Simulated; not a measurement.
# TlBi: a single-point run

The task is a single-point run on TlBi. The structure is shown as the input types it. The cell is built on a prototype (rocksalt) and needn't be the phase found in nature.

Method: density functional or hybrid calculation with the settings of its input, plane waves.

4 further runs of the same task are left out: 1 for a known fault of the program, 3 that didn't finish.

**1. The system as given**

It takes space group Fm-3m (No. 225, cubic). Conventional cell: a = 6.379 Å, b = 6.379 Å, c = 6.379 Å, α = 90.00°, β = 90.00°, γ = 90.00°. Tl (site symmetry m-3m) has 6 Bi at 3.19 Å as nearest neighbours. Bi (site symmetry m-3m) is surrounded by 6 Tl at 3.19 Å.

Structure file:

```xyz
2
Lattice="0.0000 3.1895 3.1895 3.1895 0.0000 3.1895 3.1895 3.1895 0.0000" Properties=species:S:1:pos:R:3 pbc="T T T"
Tl    0.0000    0.0000    0.0000
Bi    3.1895    3.1895    3.1895
```

**2. The calculation**

input.yaml

```yaml
crystal:
  lattice:
    - [0.0, 3.1894653565, 3.1894653565]
    - [3.1894653565, 0.0, 3.1894653565]
    - [3.1894653565, 3.1894653565, 0.0]
  atoms:
    - { symbol: Tl, position: [0.0, 0.0, 0.0] }
    - { symbol: Bi, position: [0.5, 0.5, 0.5] }
kpoints:
  mp_grid: { grid: [6, 6, 6] }
hamiltonian:
  xc: pbe
scf:
  occupations: { method: gaussian, width: 1.5 }
  n_extra_bands: 4
output:
  forces: true
  stress: true
  eigenvalues: true
```

Run with:

```bash
> dft run input.yaml --threads 4 --pin off --max-ram 3686MiB --backend cpu --events-out ev --progress --plain --runs-dir out
```

**Question.** How will this run end, and is anything wrong with its input?

This run ends as converged. Convergence says nothing about whether the input makes sense.

Look at the input: scf.occupations.width is 1.5. A smearing this wide moves electrons out of filled levels into empty ones.

To check: set scf.occupations.width to 0.05.

Of two timed runs behind this (inputs of 2 atoms), the shorter needed 1 s of wall time and the longer 1.3 s, on 4 threads (processor not recorded). The program was a development build.
